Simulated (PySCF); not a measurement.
# From one method to the next for FrN (triplet)

Starting from one script, swap the method and compare what comes out for FrN (triplet).

Computed with PySCF 2.14.0. Level: method and basis as typed in the scripts.

7 further runs of the same task are left out: 1 for a known fault of the program, 6 that didn't finish.

### 1 Starting geometry

FrN (triplet): 2 atoms, charge 0, spin multiplicity 3.

Bond lengths: Fr1–N2 2.717 Å.

### 2 The run that the others are compared with

Input file input.py:

```python
from pyscf import gto, dft

mol = gto.M(
    atom='Fr 0 0 0; N 0 0 2.717',
    basis='jorge-dzp',
    charge=0,
    spin=2,
    verbose=3,
)
mf = dft.UKS(mol, xc='x3lyp')
mf.kernel()
mf.analyze()
print('orbital energies (hartree):', [e[max(0, n-3):n+3].round(4) for e, n in zip(mf.mo_energy, mol.nelec)])
```

Command:

```
$ python input.py
```

Standard output:

```text
converged SCF energy = -22523.7615757641  <S^2> = 2.0096793  2S+1 = 3.0064459
**** MO energy ****
                             alpha | beta                alpha | beta
MO #1   energy= -3290.8700941394   | -3290.87005171695  occ= 1 | 1
MO #2   energy= -565.146914247494  | -565.146879653839  occ= 1 | 1
MO #3   energy= -545.589373867995  | -545.589348348729  occ= 1 | 1
MO #4   energy= -545.589360568709  | -545.589322649155  occ= 1 | 1
MO #5   energy= -545.589339215025  | -545.589292286147  occ= 1 | 1
MO #6   energy= -139.507942843268  | -139.507899997768  occ= 1 | 1
MO #7   energy= -129.832222808259  | -129.832184283261  occ= 1 | 1
MO #8   energy= -129.832192000041  | -129.832141079743  occ= 1 | 1
MO #9   energy= -129.832124709479  | -129.832093218417  occ= 1 | 1
MO #10  energy= -112.463632806197  | -112.463601008253  occ= 1 | 1
MO #11  energy= -112.463624792113  | -112.463593941378  occ= 1 | 1
MO #12  energy= -112.463539246168  | -112.463502731032  occ= 1 | 1
MO #13  energy= -112.463497420429  | -112.463452190399  occ= 1 | 1
MO #14  energy= -112.463471964722  | -112.463450642587  occ= 1 | 1
MO #15  energy= -33.497510228105   | -33.4974282341379  occ= 1 | 1
MO #16  energy= -29.2268611745112  | -29.226781721116   occ= 1 | 1
MO #17  energy= -29.2265791641583  | -29.2265159057133  occ= 1 | 1
MO #18  energy= -29.2261072329625  | -29.2260257101592  occ= 1 | 1
MO #19  energy= -20.905984570571   | -20.905918124812   occ= 1 | 1
MO #20  energy= -20.9059468548596  | -20.9058832604824  occ= 1 | 1
MO #21  energy= -20.9056547988932  | -20.9055873266786  occ= 1 | 1
MO #22  energy= -20.9056481168617  | -20.9055620283632  occ= 1 | 1
MO #23  energy= -20.9054264028257  | -20.905394089746   occ= 1 | 1
MO #24  energy= -14.2420372989804  | -14.2078598282697  occ= 1 | 1
MO #25  energy= -10.342856240073   | -10.3427918888311  occ= 1 | 1
MO #26  energy= -10.3428547622098  | -10.3427904554396  occ= 1 | 1
MO #27  energy= -10.3425142652112  | -10.3424579600668  occ= 1 | 1
MO #28  energy= -10.3424650940841  | -10.3424166580887  occ= 1 | 1
MO #29  energy= -10.3423608244998  | -10.3422908328364  occ= 1 | 1
MO #30  energy= -10.3421585567667  | -10.342106939498   occ= 1 | 1
MO #31  energy= -10.3421539012472  | -10.3420935785006  occ= 1 | 1
MO #32  energy= -6.77580104907747  | -6.77557265606009  occ= 1 | 1
MO #33  energy= -5.1721324619462   | -5.17191798307967  occ= 1 | 1
MO #34  energy= -5.17126759656857  | -5.1711216350155   occ= 1 | 1
MO #35  energy= -5.16900841394446  | -5.16873779329308  occ= 1 | 1
MO #36  energy= -2.35415418154979  | -2.35396130105411  occ= 1 | 1
MO #37  energy= -2.3541098883296   | -2.35391931686374  occ= 1 | 1
MO #38  energy= -2.35196449301823  | -2.35168707976423  occ= 1 | 1
MO #39  energy= -2.35102822760915  | -2.35089285381423  occ= 1 | 1
MO #40  energy= -2.35073749122751  | -2.35037822174477  occ= 1 | 1
MO #41  energy= -0.878177127502692 | -0.87667945044025  occ= 1 | 1
MO #42  energy= -0.607710605634761 | -0.507166508624724 occ= 1 | 1
MO #43  energy= -0.478435057092707 | -0.477085564412133 occ= 1 | 1
MO #44  energy= -0.475411849148177 | -0.475216387427528 occ= 1 | 1
MO #45  energy= -0.455927525833059 | -0.423755058364737 occ= 1 | 1
MO #46  energy= -0.167222675799943 | -0.0739301525706892 occ= 1 | 1
MO #47  energy= -0.162693887893279 | -0.0235669981260109 occ= 1 | 0
MO #48  energy= -0.114660068303738 | 0.0304730084821515 occ= 1 | 0
MO #49  energy= -0.0244255340114279 | 0.0366655960085716 occ= 0 | 0
MO #50  energy= 0.0776745263381622 | 0.0777238449171845 occ= 0 | 0
MO #51  energy= 0.0776884180706496 | 0.0777393943318842 occ= 0 | 0
MO #52  energy= 0.100408113953193  | 0.110139043581884  occ= 0 | 0
MO #53  energy= 0.107132180653047  | 0.124430394489331  occ= 0 | 0
MO #54  energy= 0.126941519476149  | 0.148748383981786  occ= 0 | 0
MO #55  energy= 0.372965140708267  | 0.377958702192271  occ= 0 | 0
MO #56  energy= 0.377891772825206  | 0.378929434522939  occ= 0 | 0
MO #57  energy= 0.391287991665359  | 0.395477876348475  occ= 0 | 0
MO #58  energy= 0.518157217986975  | 0.536050965794267  occ= 0 | 0
MO #59  energy= 0.645562259424697  | 0.703138349628208  occ= 0 | 0
MO #60  energy= 0.678044652461196  | 0.728117012264843  occ= 0 | 0
MO #61  energy= 0.678853728900592  | 0.758600228712346  occ= 0 | 0
MO #62  energy= 1.13078773301759   | 1.19077449888167   occ= 0 | 0
MO #63  energy= 2.0352324308837    | 2.15047237513464   occ= 0 | 0
MO #64  energy= 2.06175195111475   | 2.15457871601406   occ= 0 | 0
MO #65  energy= 2.07295212436281   | 2.15720809337662   occ= 0 | 0
MO #66  energy= 2.07817405606894   | 2.1744997923191    occ= 0 | 0
MO #67  energy= 2.12356850094247   | 2.22904086258929   occ= 0 | 0
MO #68  energy= 2.48331567740334   | 2.48443518873179   occ= 0 | 0
MO #69  energy= 2.48582864212873   | 2.48633475580139   occ= 0 | 0
MO #70  energy= 2.54071551233761   | 2.54192299931032   occ= 0 | 0
MO #71  energy= 25.0950825750515   | 25.1355944808311   occ= 0 | 0
MO #72  energy= 7006.00187438255   | 7006.00192233707   occ= 0 | 0

To work with the spin densities directly, `use mulliken_meta_spin()` only printing them here.

 ** Mulliken spin pop alpha/beta on meta-lowdin orthogonal AOs **
 ** Mulliken Spin Density (per atom)  **
spin density of  0 Fr =      0.00827
spin density of  1 N =      1.99173
 ** Mulliken pop alpha/beta on meta-lowdin orthogonal AOs **
 ** Mulliken atomic charges   ( Nelec_alpha | Nelec_beta ) **
charge of  0Fr =      0.81389  (    43.09719     43.08892 )
charge of  1N =     -0.81389  (     4.90281      2.91108 )
Dipole moment(X, Y, Z, Debye):  0.00000,  0.00000, -8.54431
orbital energies (hartree): [array([-0.1672, -0.1627, -0.1147, -0.0244,  0.0777,  0.0777]), array([-0.4752, -0.4238, -0.0739, -0.0236,  0.0305,  0.0367])]
```

It took 9.2 s on 1 thread, shared host.

It gives: E(SCF) = -22523.761576 Eh, ⟨S²⟩ = 2.010, μ = 8.54 D.

No relativity is included for the heavy element. The bond length is a typed value, not an optimised one. The triplet is typed in the script; nothing here shows that it is the ground state.

### 3 Tpssh

Edit 1 changes functional: x3lyp → tpssh.

input.py, as its differences from that of step 2:

```diff
@@ -9,3 +9,3 @@
 )
-mf = dft.UKS(mol, xc='x3lyp')
+mf = dft.UKS(mol, xc='tpssh')
 mf.kernel()
```

Command:

```
$ python input.py
```

Standard output:

```text
converged SCF energy = -22523.0541007194  <S^2> = 2.0072574  2S+1 = 3.0048344
**** MO energy ****
                             alpha | beta                alpha | beta
MO #1   energy= -3289.63327109793  | -3289.6332369838   occ= 1 | 1
MO #2   energy= -564.121942736671  | -564.121916077564  occ= 1 | 1
MO #3   energy= -544.512520514305  | -544.512501943804  occ= 1 | 1
MO #4   energy= -544.512511885774  | -544.512474297809  occ= 1 | 1
MO #5   energy= -544.512487049928  | -544.512451269492  occ= 1 | 1
MO #6   energy= -139.004619643944  | -139.004589704562  occ= 1 | 1
MO #7   energy= -129.329452531262  | -129.329422988688  occ= 1 | 1
MO #8   energy= -129.329432026412  | -129.32939470099   occ= 1 | 1
MO #9   energy= -129.329356917488  | -129.329331658283  occ= 1 | 1
MO #10  energy= -111.998408605644  | -111.998379508888  occ= 1 | 1
MO #11  energy= -111.998400275374  | -111.998371992515  occ= 1 | 1
MO #12  energy= -111.998323507564  | -111.998292190331  occ= 1 | 1
MO #13  energy= -111.998289063276  | -111.998249543401  occ= 1 | 1
MO #14  energy= -111.998257619256  | -111.998237570993  occ= 1 | 1
MO #15  energy= -33.2751020206308  | -33.2750484793763  occ= 1 | 1
MO #16  energy= -29.0062183291072  | -29.0061611242401  occ= 1 | 1
MO #17  energy= -29.0059412664342  | -29.0058940251857  occ= 1 | 1
MO #18  energy= -29.005490454782   | -29.0054354806862  occ= 1 | 1
MO #19  energy= -20.7143723929958  | -20.7143166921392  occ= 1 | 1
MO #20  energy= -20.7143318126485  | -20.7142781990263  occ= 1 | 1
MO #21  energy= -20.7140725211302  | -20.7140121476506  occ= 1 | 1
MO #22  energy= -20.7140651262743  | -20.7140059338934  occ= 1 | 1
MO #23  energy= -20.7138380385991  | -20.7138065062989  occ= 1 | 1
MO #24  energy= -14.152208780572   | -14.1150432433439  occ= 1 | 1
MO #25  energy= -10.1979427407747  | -10.1978789375917  occ= 1 | 1
MO #26  energy= -10.197941233972   | -10.1978774539793  occ= 1 | 1
MO #27  energy= -10.197621827483   | -10.1975663311624  occ= 1 | 1
MO #28  energy= -10.1975725007914  | -10.1975234077207  occ= 1 | 1
MO #29  energy= -10.1974792838693  | -10.1974133634269  occ= 1 | 1
MO #30  energy= -10.1972809177308  | -10.1972289988146  occ= 1 | 1
MO #31  energy= -10.1972782861446  | -10.1972196898934  occ= 1 | 1
MO #32  energy= -6.68741206536967  | -6.6872306533836   occ= 1 | 1
MO #33  energy= -5.10030164206535  | -5.1001236692981   occ= 1 | 1
MO #34  energy= -5.09944229143833  | -5.09931422211993  occ= 1 | 1
MO #35  energy= -5.09722394298775  | -5.09699992756888  occ= 1 | 1
MO #36  energy= -2.31754784434562  | -2.31736586697128  occ= 1 | 1
MO #37  energy= -2.31750497709785  | -2.31732547391757  occ= 1 | 1
MO #38  energy= -2.31545747206759  | -2.31517921987954  occ= 1 | 1
MO #39  energy= -2.31449909778139  | -2.31432033057968  occ= 1 | 1
MO #40  energy= -2.31426748904647  | -2.31390866166358  occ= 1 | 1
MO #41  energy= -0.850008630469958 | -0.848456377377129 occ= 1 | 1
MO #42  energy= -0.587925878453792 | -0.488114867433914 occ= 1 | 1
MO #43  energy= -0.464248547488028 | -0.462689390914894 occ= 1 | 1
MO #44  energy= -0.461168141376625 | -0.460764329136393 occ= 1 | 1
MO #45  energy= -0.441466648129963 | -0.407622006025022 occ= 1 | 1
MO #46  energy= -0.151621117547506 | -0.0627336633744768 occ= 1 | 1
MO #47  energy= -0.147278227386947 | -0.0200159929354982 occ= 1 | 0
MO #48  energy= -0.0943771574644821 | 0.0218114982278293 occ= 1 | 0
MO #49  energy= -0.0218164877315878 | 0.0256787013951473 occ= 0 | 0
MO #50  energy= 0.0713269227080493 | 0.0717195188325345 occ= 0 | 0
MO #51  energy= 0.0713438842040539 | 0.0717297444542829 occ= 0 | 0
MO #52  energy= 0.0909564493286322 | 0.100145335969607  occ= 0 | 0
MO #53  energy= 0.0970045385301343 | 0.1158065621964    occ= 0 | 0
MO #54  energy= 0.118425697562373  | 0.141136977527029  occ= 0 | 0
MO #55  energy= 0.37185382071454   | 0.377610678224241  occ= 0 | 0
MO #56  energy= 0.376155775459853  | 0.378049143765503  occ= 0 | 0
MO #57  energy= 0.386466449713671  | 0.391434183841409  occ= 0 | 0
MO #58  energy= 0.505954785851518  | 0.528813948698531  occ= 0 | 0
MO #59  energy= 0.634262399900472  | 0.701447309300583  occ= 0 | 0
MO #60  energy= 0.66597797135651   | 0.736939582811154  occ= 0 | 0
MO #61  energy= 0.668886632015618  | 0.76654661584692   occ= 0 | 0
MO #62  energy= 1.11162074320684   | 1.19237835441323   occ= 0 | 0
MO #63  energy= 2.01563743985241   | 2.15759987931475   occ= 0 | 0
MO #64  energy= 2.04359108619178   | 2.16217073649794   occ= 0 | 0
MO #65  energy= 2.05613013832171   | 2.16274014890725   occ= 0 | 0
MO #66  energy= 2.06229780919782   | 2.17215241832734   occ= 0 | 0
MO #67  energy= 2.10924691584266   | 2.23000071476923   occ= 0 | 0
MO #68  energy= 2.47776354201165   | 2.47901332030239   occ= 0 | 0
MO #69  energy= 2.48038689930266   | 2.48126458001677   occ= 0 | 0
MO #70  energy= 2.53502899135685   | 2.53681951816178   occ= 0 | 0
MO #71  energy= 25.1221312040961   | 25.1780928168919   occ= 0 | 0
MO #72  energy= 7007.56806252743   | 7007.56811722841   occ= 0 | 0

To work with the spin densities directly, `use mulliken_meta_spin()` only printing them here.

 ** Mulliken spin pop alpha/beta on meta-lowdin orthogonal AOs **
 ** Mulliken Spin Density (per atom)  **
spin density of  0 Fr =      0.01838
spin density of  1 N =      1.98162
 ** Mulliken pop alpha/beta on meta-lowdin orthogonal AOs **
 ** Mulliken atomic charges   ( Nelec_alpha | Nelec_beta ) **
charge of  0Fr =      0.80898  (    43.10470     43.08632 )
charge of  1N =     -0.80898  (     4.89530      2.91368 )
Dipole moment(X, Y, Z, Debye): -0.00000,  0.00000, -8.46673
orbital energies (hartree): [array([-0.1516, -0.1473, -0.0944, -0.0218,  0.0713,  0.0713]), array([-0.4608, -0.4076, -0.0627, -0.02  ,  0.0218,  0.0257])]
```

Run time: 14 s. Hardware: 1 thread, shared host.

Outcome: E(SCF) = -22523.054101 Eh, ⟨S²⟩ = 2.007, μ = 8.47 D.

### 4 Hse06

Edit 2 changes functional: x3lyp → hse06.

input.py, as its differences from that of step 2:

```diff
@@ -9,3 +9,3 @@
 )
-mf = dft.UKS(mol, xc='x3lyp')
+mf = dft.UKS(mol, xc='hse06')
 mf.kernel()
```

Command:

```
$ python input.py
```

Standard output:

```text
converged SCF energy = -22523.1213762004  <S^2> = 2.0093054  2S+1 = 3.0061972
**** MO energy ****
                             alpha | beta                alpha | beta
MO #1   energy= -3291.54758608869  | -3291.54754554927  occ= 1 | 1
MO #2   energy= -565.423384460532  | -565.423350231069  occ= 1 | 1
MO #3   energy= -545.77499884809   | -545.774974917695  occ= 1 | 1
MO #4   energy= -545.774991046329  | -545.774950253992  occ= 1 | 1
MO #5   energy= -545.774966234167  | -545.774923273809  occ= 1 | 1
MO #6   energy= -139.663580046454  | -139.66353722479   occ= 1 | 1
MO #7   energy= -129.956436915456  | -129.956399581659  occ= 1 | 1
MO #8   energy= -129.956417038366  | -129.956367111731  occ= 1 | 1
MO #9   energy= -129.956342217963  | -129.956310952002  occ= 1 | 1
MO #10  energy= -112.556475868463  | -112.556444875231  occ= 1 | 1
MO #11  energy= -112.556467998523  | -112.556437913956  occ= 1 | 1
MO #12  energy= -112.556387146188  | -112.556352395424  occ= 1 | 1
MO #13  energy= -112.556348494771  | -112.556304005317  occ= 1 | 1
MO #14  energy= -112.556322225019  | -112.556302636634  occ= 1 | 1
MO #15  energy= -33.6023308877028  | -33.6022488434196  occ= 1 | 1
MO #16  energy= -29.3129142576335  | -29.312836952416   occ= 1 | 1
MO #17  energy= -29.3126394335262  | -29.3125765776811  occ= 1 | 1
MO #18  energy= -29.3121863303916  | -29.3121073806993  occ= 1 | 1
MO #19  energy= -20.9724928698508  | -20.9724283963054  occ= 1 | 1
MO #20  energy= -20.9724553426813  | -20.9723936967059  occ= 1 | 1
MO #21  energy= -20.9721763391913  | -20.9721122834138  occ= 1 | 1
MO #22  energy= -20.9721727818821  | -20.972088363077   occ= 1 | 1
MO #23  energy= -20.9719531237313  | -20.9719237589603  occ= 1 | 1
MO #24  energy= -14.2673338891671  | -14.2300616239865  occ= 1 | 1
MO #25  energy= -10.3756511062927  | -10.3755882317589  occ= 1 | 1
MO #26  energy= -10.3756496552108  | -10.3755868069672  occ= 1 | 1
MO #27  energy= -10.3753206883356  | -10.375266976124   occ= 1 | 1
MO #28  energy= -10.3752722009772  | -10.3752259721297  occ= 1 | 1
MO #29  energy= -10.375173515278   | -10.3751069688908  occ= 1 | 1
MO #30  energy= -10.3749752713275  | -10.3749259289857  occ= 1 | 1
MO #31  energy= -10.374971565316   | -10.3749139853635  occ= 1 | 1
MO #32  energy= -6.80699844274539  | -6.80676229510835  occ= 1 | 1
MO #33  energy= -5.19650918474542  | -5.19629476825807  occ= 1 | 1
MO #34  energy= -5.19565917914994  | -5.19550980498409  occ= 1 | 1
MO #35  energy= -5.19345230666587  | -5.1931787889828   occ= 1 | 1
MO #36  energy= -2.3650901839112   | -2.36490399341892  occ= 1 | 1
MO #37  energy= -2.36504756712435  | -2.36486335277027  occ= 1 | 1
MO #38  energy= -2.36294526540908  | -2.36267353575348  occ= 1 | 1
MO #39  energy= -2.36201042947187  | -2.36188212218006  occ= 1 | 1
MO #40  energy= -2.36173303541974  | -2.36136905706626  occ= 1 | 1
MO #41  energy= -0.875918565360578 | -0.87418384848792  occ= 1 | 1
MO #42  energy= -0.613074874902956 | -0.502028457999486 occ= 1 | 1
MO #43  energy= -0.474231410894321 | -0.472619180087421 occ= 1 | 1
MO #44  energy= -0.471137182839499 | -0.470924636223833 occ= 1 | 1
MO #45  energy= -0.453000742212329 | -0.417763304706142 occ= 1 | 1
MO #46  energy= -0.167185695293342 | -0.0676308917262531 occ= 1 | 1
MO #47  energy= -0.162173454413268 | -0.0239124401462369 occ= 1 | 0
MO #48  energy= -0.109305261356102 | 0.0268705664455722 occ= 1 | 0
MO #49  energy= -0.025722210082872 | 0.0319766670224846 occ= 0 | 0
MO #50  energy= 0.0682049941017657 | 0.0685443722296983 occ= 0 | 0
MO #51  energy= 0.0682183515770098 | 0.068603014785628  occ= 0 | 0
MO #52  energy= 0.0881687781969125 | 0.0981267592435603 occ= 0 | 0
MO #53  energy= 0.0948867166928232 | 0.117843123992794  occ= 0 | 0
MO #54  energy= 0.11576070970747   | 0.142630933313235  occ= 0 | 0
MO #55  energy= 0.366659699539392  | 0.372485710395841  occ= 0 | 0
MO #56  energy= 0.371390458666097  | 0.373091225393752  occ= 0 | 0
MO #57  energy= 0.383822843324661  | 0.38901551121635   occ= 0 | 0
MO #58  energy= 0.506197274706977  | 0.527725122053248  occ= 0 | 0
MO #59  energy= 0.639121608281592  | 0.702054121178008  occ= 0 | 0
MO #60  energy= 0.67120598837686   | 0.738119838656011  occ= 0 | 0
MO #61  energy= 0.675600144039876  | 0.768062513786916  occ= 0 | 0
MO #62  energy= 1.12236094095022   | 1.18919083057066   occ= 0 | 0
MO #63  energy= 2.01700344900469   | 2.14074100284334   occ= 0 | 0
MO #64  energy= 2.04499233635154   | 2.14505282844571   occ= 0 | 0
MO #65  energy= 2.05831087920009   | 2.15058610529821   occ= 0 | 0
MO #66  energy= 2.06424179937866   | 2.17299643725191   occ= 0 | 0
MO #67  energy= 2.1099638669685    | 2.2269250775871    occ= 0 | 0
MO #68  energy= 2.48536020100055   | 2.48669799352975   occ= 0 | 0
MO #69  energy= 2.48794050554622   | 2.48845160417173   occ= 0 | 0
MO #70  energy= 2.54236067087101   | 2.54405128893896   occ= 0 | 0
MO #71  energy= 25.1344213892135   | 25.1843868082842   occ= 0 | 0
MO #72  energy= 7006.70467421676   | 7006.70472056849   occ= 0 | 0

To work with the spin densities directly, `use mulliken_meta_spin()` only printing them here.

 ** Mulliken spin pop alpha/beta on meta-lowdin orthogonal AOs **
 ** Mulliken Spin Density (per atom)  **
spin density of  0 Fr =      0.00802
spin density of  1 N =      1.99198
 ** Mulliken pop alpha/beta on meta-lowdin orthogonal AOs **
 ** Mulliken atomic charges   ( Nelec_alpha | Nelec_beta ) **
charge of  0Fr =      0.81599  (    43.09601     43.08800 )
charge of  1N =     -0.81599  (     4.90399      2.91200 )
Dipole moment(X, Y, Z, Debye):  0.00000,  0.00000, -8.57756
orbital energies (hartree): [array([-0.1672, -0.1622, -0.1093, -0.0257,  0.0682,  0.0682]), array([-0.4709, -0.4178, -0.0676, -0.0239,  0.0269,  0.032 ])]
```

It took 29 s on 1 thread, shared host.

This run: E(SCF) = -22523.121376 Eh, ⟨S²⟩ = 2.009, μ = 8.58 D.

### 5 Comparison

```
  run  E(SCF) (hartree)  from base (eV)  gap, α spin (eV)  SCF dipole (D)
 base     -22523.761576               0              2.46            8.54
tpssh     -22523.054101  not comparable              1.98            8.47
hse06     -22523.121376  not comparable              2.27            8.58
```

Wall time on 1 thread, shared host, start-up included: base 9.2 s; tpssh 14 s; hse06 29 s.

**Reading.** The α-spin gap between the frontier levels is 2.0 eV with tpssh (10 % exact exchange) and 2.5 eV with x3lyp (22 %). Total energies of different functionals can't be compared with each other; differences within one functional can. The dearest run is “hse06”, at 29 s against 9.2 s.
